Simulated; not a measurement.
**Al5BAs6: one candidate of a structure search**

The task: take a trial cell of Al5BAs6 to zero force and stress.

Program: an electronic-structure code. Level of theory: DFT PBE, scalar-relativistic, plane waves, PAW. These are calculated values, not measurements.

### 1 The starting structure

Symmetry: P-4m2, No. 115, tetragonal system. The conventional cell has a = 3.779 Å, b = 3.779 Å, c = 16.035 Å, α = 90.00°, β = 90.00°, γ = 90.00°. Al (site symmetry 2mm) is surrounded by 4 As at 2.31 Å. Al (site symmetry -4m2) has 4 As at 2.31 Å as nearest neighbours. B (site symmetry -4m2) has 4 As at 2.31 Å as nearest neighbours. Around As (site symmetry 2mm) lie 2 B at 2.31 Å and 2 Al at 2.31 Å. As (site symmetry 2mm) has 4 Al at 2.31 Å as nearest neighbours.

Structure file:

```cif
data_structure
_symmetry_space_group_name_H-M 'P-4m2'
_symmetry_Int_Tables_number 115
_cell_length_a 3.7794
_cell_length_b 3.7794
_cell_length_c 16.0347
_cell_angle_alpha 90.000
_cell_angle_beta 90.000
_cell_angle_gamma 90.000
_cell_volume 229.04
loop_
_atom_site_label
_atom_site_type_symbol
_atom_site_symmetry_multiplicity
_atom_site_Wyckoff_symbol
_atom_site_fract_x
_atom_site_fract_y
_atom_site_fract_z
_atom_site_occupancy
Al1 Al 2 e 0.00000 0.00000 0.83333 1
Al2 Al 2 f 0.50000 0.50000 0.33333 1
Al3 Al 1 d 0.00000 0.00000 0.50000 1
B1 B 1 b 0.50000 0.50000 0.00000 1
As1 As 2 g 0.50000 0.00000 0.91667 1
As2 As 2 g 0.50000 0.00000 0.25000 1
As3 As 2 g 0.00000 0.50000 0.41667 1
```

The start is an ordering of an alloy on its end members' structure types: elements ordered on the sites of the AlAs type, B/Al on Al (P-4m2, No. 115).

### 2 Probe: one point on a coarse mesh

input.yaml reads:

```yaml
crystal:
  lattice:
    - [3.77940385, 0.0, 0.0]
    - [0.0, 3.77940385, 0.0]
    - [0.0, 0.0, 16.03465256]
  atoms:
    - { symbol: Al, position: [0.0, 0.0, 0.83333333] }
    - { symbol: Al, position: [0.0, 0.0, 0.16666667] }
    - { symbol: Al, position: [0.5, 0.5, 0.33333333] }
    - { symbol: Al, position: [0.0, 0.0, 0.5] }
    - { symbol: Al, position: [0.5, 0.5, 0.66666667] }
    - { symbol: B, position: [0.5, 0.5, 0.0] }
    - { symbol: As, position: [0.5, 0.0, 0.91666667] }
    - { symbol: As, position: [0.0, 0.5, 0.08333333] }
    - { symbol: As, position: [0.5, 0.0, 0.25] }
    - { symbol: As, position: [0.0, 0.5, 0.41666667] }
    - { symbol: As, position: [0.5, 0.0, 0.58333333] }
    - { symbol: As, position: [0.0, 0.5, 0.75] }
basis:
  ecutwfc: 420
kpoints:
  mp_grid: { grid: [4, 4, 1] }
hamiltonian:
  xc: pbe
scf:
  occupations: { method: gaussian, width: 0.1 }
  lower_state_search: "off"
output:
  forces: true
  stress: true
  eigenvalues: true
```

Started as:

```bash
$ dft run input.yaml --threads 1 --pin off --max-ram 2560MiB --backend cpu --events-out ev --progress --plain --runs-dir out
```

The log of the run:

```text
Warning: RAYON_NUM_THREADS=1 ignored (pool sized by the plan → 1); use --threads N
Engine: dft, x86_64-unknown-linux-gnu
Pseudopotentials: kind: paw
Pseudopotential: Al, paw, valence charge 3, recommended cutoff 420 eV (normal), Al.paw
Pseudopotential: B, paw, valence charge 3, recommended cutoff 420 eV (normal), B.paw
Pseudopotential: As, paw, valence charge 15, recommended cutoff 420 eV (normal), As.paw
Functional definition: PBE
  parameter kappa = 0.804
  parameter beta = 0.06672455060314922
  exchange = pbe_x(kappa = kappa, mu = beta*pi^2/3)
  correlation = pbe_c(beta = beta)
Crystal: 12 atoms, lattice volume = 229.037 Å³
Basis set: ecut = 420 eV, 4437 PW (Γ), exchange–correlation on 54×54×216 points (8 copies of the dense FFT grid, shifted against one another)
Bands: 66, of which v1, the nominal top of the filled ones, is band 54 counted from 1 (53 counted from 0)
Symmetry: 8 space group operations
Space group: P-4m2 (ITA 115), of the structure as read, at distance tolerance 6.1e-5 Å
k-points: 6 of 16
Non-local potential: Al, projectors of the file, l = 0: 2, l = 1: 2, l = 2: 1
Non-local potential: B, projectors of the file, l = 0: 2, l = 1: 2, l = 2: 1
Non-local potential: As, projectors of the file, l = 0: 2, l = 1: 2, l = 2: 3, l = 3: 1
PAW form: soft (Blöchl's): semilocal exchange-correlation on the pseudo side does not see the compensation charge
PAW one-centre angular grid: Al, 110 points (default); XC on 64 Gauss nodes
PAW one-centre angular grid: B, 110 points (default); XC on 64 Gauss nodes
PAW one-centre angular grid: As, 590 points (default); XC on 64 Gauss nodes
Initial density: superposition of atomic densities (neutral atoms: chi_scale 0, normalization atom), corrected by the library's trained network
Initial wavefunctions: pseudopotential atomic-orbital guess
Functional: x = pbe(κ = 0.804, μ = 0.2195149727645171), c = pbe(β = 0.06672455060314922)
SCF iter   1: F=—  HF=-31981.339040 eV  |F-HF|=—  |Δ(HF+E_count)|=         —  Δρ=1.30e-3  dr2=6.52e-3  ethr=1.77e-3  ⟨swp⟩=6.7  Hψ=1564  notcnv=0
preconditioner: auto → Resta (q_TF=auto, 2.407 Å⁻¹)  ε∞=4.6  [insulator: Δε(μ)=1.053 eV  Ē_g=9.012 eV  σ=0.100 eV  W_gap=1.00  n_scr=60 (ndim 8)  ℏωp=17.0 eV  f_vac=0.003  D(μ)=0.00/eV (n_scr^D=0)  ε∞_Penn≈4.6]
SCF iter   2: F=—  HF=-31981.336243 eV  |F-HF|=—  |Δ(HF+E_count)|=   2.80e-3  Δρ=7.93e-4  dr2=1.96e-3  ethr=6.04e-6  ⟨swp⟩=2.2  Hψ=604  notcnv=0
SCF iter   3: F=—  HF=-31981.336485 eV  |F-HF|=—  |Δ(HF+E_count)|=   2.42e-4  Δρ=2.34e-4  dr2=1.85e-4  ethr=1.82e-6  ⟨swp⟩=2.0  Hψ=686  notcnv=0
automatic band count: iteration 3 solves 63 bands in place of 66: the levels show a gap, and the empty bands left out lie too high to hold charge; the band table lists the bands solved (type scf.n_extra_bands for more)
SCF iter   4: F=—  HF=-31981.336267 eV  |F-HF|=—  |Δ(HF+E_count)|=   2.18e-4  Δρ=1.19e-4  dr2=5.50e-5  ethr=1.72e-7  ⟨swp⟩=2.0  Hψ=686  notcnv=0
SCF iter   5: F=—  HF=-31981.336274 eV  |F-HF|=—  |Δ(HF+E_count)|=   7.13e-6  Δρ=4.06e-5  dr2=1.04e-5  ethr=5.09e-8  ⟨swp⟩=2.0  Hψ=662  notcnv=0
SCF iter   6: F=—  HF=-31981.336275 eV  |F-HF|=—  |Δ(HF+E_count)|=   1.49e-6  Δρ=1.70e-5  dr2=2.22e-6  ethr=9.66e-9  ⟨swp⟩=2.0  Hψ=626  notcnv=0
SCF iter   7: F=—  HF=-31981.336276 eV  |F-HF|=—  |Δ(HF+E_count)|=   4.55e-7  Δρ=5.16e-6  dr2=1.31e-7  ethr=2.05e-9  ⟨swp⟩=2.0  Hψ=481  notcnv=0
SCF iter   8: F=-31981.336276 eV  HF=-31981.336276 eV  |F-HF|=1.82e-11  |Δ(HF+E_count)|=   8.54e-8  Δρ=1.73e-6  dr2=1.22e-8  ethr=9.26e-11  ⟨swp⟩=8.2  Hψ=1314  notcnv=0
SCF 1 converged in 8 iterations: F = -31981.336276 eV  dr2 = 1.22e-8
SCF converged after 8 iterations
Free energy (F): -31981.336276 eV
Harris-Foulkes:  -31981.336276 eV  (|F-HF|=1.82e-11)
Internal energy: -31981.336276 eV  (E = F + TS)
E sigma→0 (E₀):  -31981.336276 eV
Fermi energy:    8.732559 eV
--- Per-component energies (eV) ---
  E_band       = -1445.725799
  E_kinetic    = 803.138628
  E_local      = -11868.472054  (includes V_loc(G=0)·N_el)
  E_nonlocal   = -3954.770734
  E_hartree    = 6438.635447
  E_xc         = -715.087373
  E_vxc        = -670.364147  (∫ρ·V_xc dr)
  E_paw        = -13430.292895  (= ΣΔE_a)
  E_vpaw       = 1367.471515  (= ΣTr[D̂ρ^β])
  E_aug_tail   = 0.000037  (compensation charges beyond the density's cutoff)
  E_ewald      = -9254.487332
  E_smearing   = -0.000000  (= −TS)
  E_closure    = 0.000000  (closes the sum)
  Σ components = -31981.336276   (vs F -31981.336276, Δ=0.00e0)
--- Forces (eV/Å), atoms counted from 1 ---
  atom   1  Al     0.00000000     0.00000000     0.23791647
  atom   2  Al     0.00000000     0.00000000    -0.23791647
  atom   3  Al     0.00000000     0.00000000    -0.00421831
  atom   4  Al     0.00000000     0.00000000    -0.00000000
  atom   5  Al     0.00000000     0.00000000     0.00421831
  atom   6  B      0.00000000    -0.00000000    -0.00000000
  atom   7  As    -0.00000000     0.00000000     3.24947126
  atom   8  As     0.00000000     0.00000000    -3.24947126
  atom   9  As    -0.00000000    -0.00000000    -0.03780728
  atom  10  As    -0.00000000    -0.00000000     0.00428429
  atom  11  As    -0.00000000     0.00000000    -0.00428429
  atom  12  As    -0.00000000     0.00000000     0.03780728
  max |Σ_I F_I| component: 1.06e-15 eV/Å
--- Stress (GPa, compression-positive) ---
       15.501387       0.000000       0.000000
        0.000000      15.501387       0.000000
        0.000000       0.000000      13.764005
  P = ⅓ Tr σ = 14.9223 GPa (149.223 kbar)
--- Band table (eV; the first three rows and the last of 6) ---
  k-point 0: bands = ["-26.5988", "-26.5985", "-26.5967", "-26.5967", "-26.5616", "-26.5616", "-26.5551", "-26.5544", "-26.5443", "-26.5440", "-26.4105", "-26.4105", "-26.4101", "-26.4101", "-26.4080", "-26.4080", "-26.4071", "-26.4070", "-26.4063", "-26.4063", "-26.4057", "-26.4048", "-26.3965", "-26.3965", "-26.3942", "-26.3935", "-26.3863", "-26.3862", "-26.3849", "-26.3840", "-4.8548", "-4.4461", "-4.2455", "-3.1873", "-3.1539", "-2.1827", "1.8724", "3.2172", "3.5057", "5.4752", "5.4752", "5.8640", "5.9214", "5.9214", "5.9514", "5.9514", "6.2210", "7.0230", "7.0230", "7.2434", "7.2434", "8.0690", "8.2027", "8.2027", "9.2810", "9.5915", "10.1310", "10.1899", "10.7423", "11.0108", "11.1751", "11.3957", "11.7105"]
  k-point 1: bands = ["-26.5985", "-26.5974", "-26.5970", "-26.5967", "-26.5621", "-26.5616", "-26.5553", "-26.5548", "-26.5439", "-26.5426", "-26.4108", "-26.4104", "-26.4103", "-26.4099", "-26.4086", "-26.4080", "-26.4073", "-26.4067", "-26.4058", "-26.4057", "-26.4044", "-26.4038", "-26.3960", "-26.3959", "-26.3936", "-26.3931", "-26.3865", "-26.3865", "-26.3852", "-26.3846", "-4.3666", "-3.9989", "-3.8057", "-2.9372", "-2.9054", "-2.2051", "2.1506", "2.4406", "2.6279", "3.7741", "3.8888", "4.0312", "5.2393", "5.4507", "5.5913", "5.9132", "6.3017", "6.3276", "6.7678", "7.1786", "7.3621", "7.3836", "7.4946", "7.9947", "10.1289", "10.4005", "10.8630", "11.1416", "11.5507", "12.1678", "12.3220", "12.4049", "12.5450"]
  k-point 2: bands = ["-26.5984", "-26.5975", "-26.5967", "-26.5960", "-26.5625", "-26.5616", "-26.5554", "-26.5554", "-26.5437", "-26.5411", "-26.4110", "-26.4107", "-26.4100", "-26.4096", "-26.4086", "-26.4086", "-26.4076", "-26.4076", "-26.4047", "-26.4045", "-26.4030", "-26.4030", "-26.3954", "-26.3953", "-26.3928", "-26.3928", "-26.3867", "-26.3867", "-26.3853", "-26.3853", "-3.1968", "-3.1935", "-3.1218", "-3.1166", "-2.7721", "-2.7446", "1.7237", "1.8539", "1.8611", "2.0938", "2.8874", "3.1466", "4.6043", "4.6826", "6.3376", "6.4693", "6.5552", "6.6055", "6.9529", "6.9757", "7.0184", "7.0371", "7.0529", "7.3634", "10.2299", "11.2190", "11.3432", "11.5913", "11.6726", "11.7834", "12.3406", "12.3544", "12.4620"]
  k-point 5: bands = ["-26.5990", "-26.5959", "-26.5958", "-26.5958", "-26.5635", "-26.5614", "-26.5561", "-26.5561", "-26.5407", "-26.5407", "-26.4119", "-26.4119", "-26.4113", "-26.4113", "-26.4092", "-26.4084", "-26.4065", "-26.4064", "-26.4019", "-26.4019", "-26.4004", "-26.4004", "-26.3947", "-26.3947", "-26.3923", "-26.3923", "-26.3875", "-26.3875", "-26.3860", "-26.3860", "-2.3467", "-2.3467", "-2.3157", "-2.3157", "-1.9013", "-1.9013", "1.5606", "2.0022", "2.0540", "2.2555", "2.3693", "2.3812", "4.4009", "4.5031", "4.5916", "4.7435", "4.7435", "4.7491", "4.9023", "4.9023", "5.4560", "5.4973", "5.4973", "5.5540", "9.2631", "9.2631", "9.8315", "10.5590", "11.0440", "11.0440", "11.7057", "11.7057", "11.9423"]
```

It took 6.6 s on 1 thread of Intel Xeon Platinum 8488C (Sapphire Rapids), shared host; peak memory 0.49 GiB.

Read-out: pressure 14.9 GPa, largest force 3.25 eV/Å, gap on this mesh 1.06 eV. A cheap, loose relaxation comes first.

(Continued in part 2 of 3.)
